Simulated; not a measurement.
# Si (ordered beta-tin type): the structure under pressure, part 3 of 4

Aim: for Si (ordered beta-tin type), follow the structure under pressure.

DFT PBEsol, scalar-relativistic, plane waves, PAW. Earlier steps stand in the parts before.

**4. Cell and atoms relaxed at 12 GPa**

It takes the final geometry of step 3.

input.yaml

```yaml
crystal:
  lattice:
    - [-2.3490531223, 2.3490531223, 1.2804782711]
    - [2.3490531223, -2.3490531223, 1.2804782711]
    - [2.3490531223, 2.3490531223, -1.2804782711]
  atoms:
    - { symbol: Si, position: [0.0, 0.0, 0.0] }
    - { symbol: Si, position: [0.75, 0.25, 0.5] }
scf:
  occupations: { method: gaussian, width: 0.1 }
output:
  forces: true
  stress: true
  eigenvalues: true
hamiltonian:
  xc: pbesol
basis:
  ecutwfc: 500
kpoints:
  mp_grid: { grid: [18, 18, 18] }
relax:
  f_tol: 0.003
  max_steps: 60
  cell: { stress_tol: 0.02, p_target: 12 }
```

Run with:

```console
$ dft run input.yaml --threads 1 --pin off --max-ram 2867MiB --backend cpu --events-out ev --progress --plain --runs-dir out
```

Log:

```text
Engine: dft, x86_64-unknown-linux-gnu
Pseudopotentials: kind: paw
Pseudopotential: Si, paw, valence charge 4, recommended cutoff 420 eV (normal), Si.paw
Functional definition: PBEsol
  exchange = pbesol_x
  correlation = pbesol_c
Crystal: 2 atoms, lattice volume = 28.263 Å³
Basis set: ecut = 500 eV, 725 PW (Γ), exchange–correlation on 54×54×54 points (8 copies of the dense FFT grid, shifted against one another)
Bands: 8, of which v1, the nominal top of the filled ones, is band 4 counted from 1 (3 counted from 0)
Symmetry: 16 space group operations
Space group: I41/amd (ITA 141), of the structure as read, at distance tolerance 3.0e-5 Å
k-points: 480 of 5832
Non-local potential: Si, projectors of the file, l = 0: 2, l = 1: 2, l = 2: 2
PAW form: soft (Blöchl's): semilocal exchange-correlation on the pseudo side does not see the compensation charge
PAW frozen core: Si, regenerated for the run's functional, and the local potential with it (the file was generated under x = pbe(κ = 0.804, μ = 0.2195149727645171), c = pbe(β = 0.06672455060314922))
PAW one-centre angular grid: Si, 110 points (default); XC on 64 Gauss nodes
Initial density: superposition of atomic densities (neutral atoms: chi_scale 0, normalization atom), corrected by the library's trained network
Initial wavefunctions: pseudopotential atomic-orbital guess
Functional: x = pbesol(κ = 0.804, μ = 0.12345679012345678), c = pbesol(β = 0.046)
SCF iter   1: F=—  HF=-1242.575133 eV  |F-HF|=—  |Δ(HF+E_count)|=         —  Δρ=1.94e-3  dr2=3.78e-4  ethr=1.77e-3  ⟨swp⟩=5.1  Hψ=31378  notcnv=0
preconditioner: auto → none  [metal: Δε(μ)=0.013 eV  Ē_g=10.599 eV  σ=0.100 eV  W_gap=0.07  n_scr=4 (ndim 8)  ℏωp=19.8 eV  f_vac=0.000  D(μ)=0.80/eV (n_scr^D=4)  sad-step TF]
SCF iter   2: F=—  HF=-1242.575223 eV  |F-HF|=—  |Δ(HF+E_count)|=   9.05e-5  Δρ=1.12e-3  dr2=1.32e-4  ethr=4.72e-6  ⟨swp⟩=1.9  Hψ=8224  notcnv=0
SCF iter   3: F=—  HF=-1242.575264 eV  |F-HF|=—  |Δ(HF+E_count)|=   4.07e-5  Δρ=6.14e-5  dr2=7.56e-7  ethr=1.65e-6  ⟨swp⟩=1.0  Hψ=3759  notcnv=0
SCF iter   4: F=—  HF=-1242.575264 eV  |F-HF|=—  |Δ(HF+E_count)|=   3.57e-7  Δρ=1.40e-5  dr2=2.81e-8  ethr=9.44e-9  ⟨swp⟩=2.1  Hψ=5630  notcnv=0
iter 5 did not close the SCF: its close was put off for the readings that it lacked (scf_convergence_deferred on its scf_iter line)
SCF iter   5: F=-1242.575264 eV  HF=-1242.575264 eV  |F-HF|=7.12e-11  |Δ(HF+E_count)|=  6.56e-10  Δρ=1.01e-6  dr2=2.06e-10  ethr=3.51e-10  ⟨swp⟩=2.0  Hψ=5626  notcnv=0
SCF iter   6: F=-1242.575264 eV  HF=-1242.575264 eV  |F-HF|=4.09e-12  |Δ(HF+E_count)|=  4.30e-11  Δρ=1.66e-7  dr2=6.27e-12  ethr=2.58e-12  ⟨swp⟩=1.4  Hψ=12612  notcnv=0
SCF 1 converged in 6 iterations: F = -1242.575264 eV  dr2 = 6.27e-12
relax step   1: F+E_penalty+E_count = -1242.57526410 eV  Δ(F+E_penalty+E_count) = +0.000e0 eV  max|allowed force component| = 6.939e-18 eV/Å  Δτ_max = 0.0000 Å  P = +8.000 GPa  Ω = 28.263 Å³  (6 SCF iters, dr2 threshold 1.00e-7 eV, accepted)
Crystal: 2 atoms, lattice volume = 27.631 Å³
Initial density: handed on by an earlier stage of this run
Initial wavefunctions: those handed on with the density
iter 1 solved again at ethr=1.45e-6 eV; its pass at ethr=3.10e-3 eV (dr2=1.16e-4 eV) is discarded
SCF iter   1: F=—  HF=-1242.536940 eV  |F-HF|=—  |Δ(HF+E_count)|=         —  Δρ=8.16e-4  dr2=1.19e-4  ethr=1.45e-6  ⟨swp⟩=2.3  Hψ=33731  notcnv=0
preconditioner: auto → none  [metal: Δε(μ)=0.002 eV  Ē_g=10.755 eV  σ=0.100 eV  W_gap=0.01  n_scr=4 (ndim 8)  ℏωp=20.0 eV  f_vac=0.000  D(μ)=0.80/eV (n_scr^D=4)]
SCF iter   2: F=—  HF=-1242.536879 eV  |F-HF|=—  |Δ(HF+E_count)|=   6.11e-5  Δρ=3.86e-4  dr2=2.59e-5  ethr=1.45e-6  ⟨swp⟩=1.0  Hψ=3840  notcnv=0
SCF iter   3: F=-1242.536862 eV  HF=-1242.536862 eV  |F-HF|=1.01e-8  |Δ(HF+E_count)|=   1.70e-5  Δρ=1.11e-5  dr2=1.23e-8  ethr=2.50e-9  ⟨swp⟩=4.5  Hψ=20671  notcnv=0
SCF 2 converged in 3 iterations: F = -1242.536862 eV  dr2 = 1.23e-8
relax step   2: F+E_penalty+E_count = -1242.53686217 eV  Δ(F+E_penalty+E_count) = +3.840e-2 eV  max|allowed force component| = 6.939e-18 eV/Å  Δτ_max = 0.0000 Å  P = +11.539 GPa  Ω = 27.631 Å³  energy of the carried Pulay correction = +7.491e-6 eV  (3 SCF iters, dr2 threshold 2.00e-7 eV, accepted)
Crystal: 2 atoms, lattice volume = 27.551 Å³
iter 1 solved again at ethr=3.07e-8 eV; its pass at ethr=3.10e-3 eV (dr2=2.45e-6 eV) is discarded
SCF iter   1: F=—  HF=-1242.531013 eV  |F-HF|=—  |Δ(HF+E_count)|=         —  Δρ=1.21e-4  dr2=2.55e-6  ethr=3.07e-8  ⟨swp⟩=2.4  Hψ=32281  notcnv=0
preconditioner: auto → none  [metal: Δε(μ)=0.007 eV  Ē_g=10.775 eV  σ=0.100 eV  W_gap=0.04  n_scr=4 (ndim 8)  ℏωp=20.0 eV  f_vac=0.000  D(μ)=0.80/eV (n_scr^D=4)]
SCF iter   2: F=—  HF=-1242.531011 eV  |F-HF|=—  |Δ(HF+E_count)|=   1.24e-6  Δρ=5.63e-5  dr2=5.37e-7  ethr=3.07e-8  ⟨swp⟩=1.0  Hψ=3840  notcnv=0
SCF iter   3: F=-1242.531011 eV  HF=-1242.531011 eV  |F-HF|=2.73e-10  |Δ(HF+E_count)|=   3.07e-7  Δρ=1.99e-6  dr2=4.20e-10  ethr=2.50e-9  ⟨swp⟩=4.9  Hψ=18003  notcnv=0
SCF 3 converged in 3 iterations: F = -1242.531011 eV  dr2 = 4.20e-10
relax step   3: F+E_penalty+E_count = -1242.53101114 eV  Δ(F+E_penalty+E_count) = +5.851e-3 eV  max|allowed force component| = 1.388e-17 eV/Å  Δτ_max = 0.0000 Å  P = +12.015 GPa  Ω = 27.551 Å³  energy of the carried Pulay correction = +8.453e-6 eV  (3 SCF iters, dr2 threshold 2.00e-7 eV, accepted)
Crystal: 2 atoms, lattice volume = 27.553 Å³
iter 1 solved again at ethr=2.77e-9 eV; its pass at ethr=3.10e-3 eV (dr2=2.21e-7 eV) is discarded
SCF iter   1: F=—  HF=-1242.531155 eV  |F-HF|=—  |Δ(HF+E_count)|=         —  Δρ=2.96e-5  dr2=2.47e-7  ethr=2.77e-9  ⟨swp⟩=2.2  Hψ=31895  notcnv=0
preconditioner: auto → none  [metal: Δε(μ)=0.004 eV  Ē_g=10.774 eV  σ=0.100 eV  W_gap=0.02  n_scr=4 (ndim 8)  ℏωp=20.0 eV  f_vac=0.000  D(μ)=0.80/eV (n_scr^D=4)]
SCF iter   2: F=—  HF=-1242.531155 eV  |F-HF|=—  |Δ(HF+E_count)|=   1.61e-7  Δρ=1.01e-5  dr2=2.73e-8  ethr=2.77e-9  ⟨swp⟩=1.0  Hψ=3878  notcnv=0
SCF iter   3: F=-1242.531155 eV  HF=-1242.531155 eV  |F-HF|=7.73e-12  |Δ(HF+E_count)|=   1.06e-8  Δρ=5.44e-7  dr2=2.78e-11  ethr=8.72e-11  ⟨swp⟩=4.0  Hψ=11573  notcnv=0
SCF 4 converged in 3 iterations: F = -1242.531155 eV  dr2 = 2.78e-11
relax step   4: F+E_penalty+E_count = -1242.53115530 eV  Δ(F+E_penalty+E_count) = -1.442e-4 eV  max|allowed force component| = 6.939e-18 eV/Å  Δτ_max = 0.0000 Å  P = +12.005 GPa  Ω = 27.553 Å³  energy of the carried Pulay correction = +8.436e-6 eV  (3 SCF iters, dr2 threshold 6.98e-9 eV, accepted)
Initial wavefunctions: pseudopotential atomic-orbital guess (no wavefunctions were taken with the density)
iter 1 solved again at ethr=3.81e-9 eV; its pass at ethr=3.10e-3 eV (dr2=3.05e-7 eV) is discarded
SCF iter   1: F=—  HF=-1242.531144 eV  |F-HF|=—  |Δ(HF+E_count)|=         —  Δρ=5.72e-6  dr2=6.89e-10  ethr=3.81e-9  ⟨swp⟩=3.2  Hψ=43559  notcnv=0
SCF iter   2: F=—  HF=-1242.531144 eV  |F-HF|=—  |Δ(HF+E_count)|=   6.50e-8  Δρ=2.88e-6  dr2=1.77e-10  ethr=8.62e-12  ⟨swp⟩=2.2  Hψ=5151  notcnv=0
SCF iter   3: F=-1242.531144 eV  HF=-1242.531144 eV  |F-HF|=4.55e-13  |Δ(HF+E_count)|=  8.21e-10  Δρ=2.89e-8  dr2=1.49e-13  ethr=1.00e-12  ⟨swp⟩=3.2  Hψ=15750  notcnv=0
SCF 5 converged in 3 iterations: F = -1242.531144 eV  dr2 = 1.49e-13
relax step   5: F+E_penalty+E_count = -1242.53114396 eV  Δ(F+E_penalty+E_count) = +1.133e-5 eV  max|allowed force component| = 6.939e-18 eV/Å  Δτ_max = 0.0000 Å  P = +12.006 GPa  Ω = 27.553 Å³  stress off target by 1.59e-2 GPa  SCF on the basis re-selected at this cell (its energy is not comparable with the rows above)  (3 SCF iters)
basis re-selected at this cell: Δ(F+E_penalty+E_count) = +1.133e-5 eV, ΔP = +0.001 GPa vs the last step (what re-selecting the basis moved, of the pressure what is left beyond the Pulay correction that the steps carried, after the strain that the cell walked since its last selection, with what the two solves' SCF thresholds leave and, on support functions, any second-order correction that the steps lacked; it is no measure of the basis error at this ecutwfc). This SCF's stress stands 1.59e-2 GPa from its target on what of the cell is left free (relax.cell.stress_tol is 2.00e-2 GPa) and its largest allowed force component is 6.94e-18 eV/Å (relax.f_tol is 3.00e-3 eV/Å): within both
SCF converged after 3 iterations
Free energy (F): -1242.531144 eV
Harris-Foulkes:  -1242.531144 eV  (|F-HF|=4.55e-13)
Internal energy: -1242.527163 eV  (E = F + TS)
E sigma→0 (E₀):  -1242.529153 eV
Entropy (-TS):   -0.003981 eV (-1.990 meV/atom)
Fermi energy:    10.993071 eV
--- Per-component energies (eV) ---
  E_band       = 41.708096
  E_kinetic    = 86.160825
  E_local      = 2.065314  (includes V_loc(G=0)·N_el)
  E_nonlocal   = 52.136682
  E_hartree    = 1.904289
  E_xc         = -112.636876
  E_vxc        = -97.882364  (∫ρ·V_xc dr)
  E_paw        = -997.520572  (= ΣΔE_a)
  E_vpaw       = -4.580949  (= ΣTr[D̂ρ^β])
  E_aug_tail   = 0.000009  (compensation charges beyond the density's cutoff)
  E_ewald      = -274.699956
  E_core_change = 0.063121  (= ΣΔE_core)
  E_smearing   = -0.003981  (= −TS)
  E_closure    = -0.000000  (closes the sum)
  Σ components = -1242.531144   (vs F -1242.531144, Δ=0.00e0)
--- Forces (eV/Å), atoms counted from 1 ---
  atom   1  Si     0.00000000     0.00000000     0.00000000
  atom   2  Si    -0.00000000     0.00000000     0.00000000
  max |Σ_I F_I| component: 9.71e-17 eV/Å
--- Stress (GPa, compression-positive) ---
       12.001279       0.000000       0.000000
        0.000000      12.001279       0.000000
       -0.000000       0.000000      12.015913
  P = ⅓ Tr σ = 12.0062 GPa (120.062 kbar)
--- Band table (eV; the first three rows and the last of 480) ---
  k-point 0: bands = ["-3.6499", "8.2169", "8.2169", "9.1147", "12.0393", "18.9313", "20.6121", "20.6121"]
  k-point 1: bands = ["-3.6090", "7.4759", "8.2538", "9.6559", "12.3420", "18.3515", "20.1640", "21.1444"]
  k-point 2: bands = ["-3.4861", "6.3662", "8.3645", "10.2081", "13.2064", "17.3544", "19.3672", "21.3692"]
  k-point 479: bands = ["2.2947", "2.2947", "3.5226", "3.5226", "17.4641", "17.4641", "25.1424", "25.1424"]
--- Relaxed structure (4 steps of the walk, 4 accepted, 1 SCFs on fresh bases) ---
  F+E_penalty+E_count = -1242.53114396 eV   max|allowed force component| = 6.939e-18 eV/Å   (the final SCF, on the basis selected at the relaxed cell)
  cell:  # Å, volume = 27.5533 Å³
    - [-2.330213412026158, 2.330213412026158, 1.2685929949021062]
    - [2.330213412026158, -2.330213412026158, 1.2685929949021062]
    - [2.330213412026158, 2.330213412026158, -1.2685929949021062]
  atoms:
    - { symbol: Si, position: [5.12421879188263e-36, -6.405273489853288e-37, 4.4836914428973016e-36] }
    - { symbol: Si, position: [0.75, 0.25, 0.5] }
```

Wall time 40 s (1 thread of Intel Xeon at 2.30GHz, shared host); peak memory 0.53 GiB.

Relaxation path:

| step | energy from step 1 (eV/cell) | largest force component (eV/Å) | pressure (GPa) | volume (Å³) |
| --- | --- | --- | --- | --- |
| 1 | 0.0000 | 0.0000 | 8.00 | 28.26 |
| 2 | 0.0384 | 0.0000 | 11.54 | 27.63 |
| 3 | 0.0443 | 0.0000 | 12.02 | 27.55 |
| 4 | 0.0441 | 0.0000 | 12.00 | 27.55 |
| 5 | 0.0441 | 0.0000 | 12.01 | 27.55 |

Step 1 is the start. Step 5 repeats the geometry before it on a plane-wave basis chosen anew for that cell, so its energy need not be comparable with the rows above.

Lengths and angles in the start's conventional setting:

«Before» is this run's own start.

|  | before | after | change |
| --- | --- | --- | --- |
| a (Å) | 4.698 | 4.660 | -0.8 % |
| b (Å) | 4.698 | 4.660 | -0.8 % |
| c (Å) | 2.561 | 2.537 | -0.9 % |
| volume (Å³/atom) | 14.13 | 13.78 | -2.5 % |
| shortest distance (Å) | 2.435 | 2.415 | -0.8 % |
| space group (0.01 Å) | I4_1/amd | I4_1/amd | same |

The run keeps the 16 symmetry operations of the start, so it could not have lowered the symmetry.

(Part 3 of 4 ends here.)
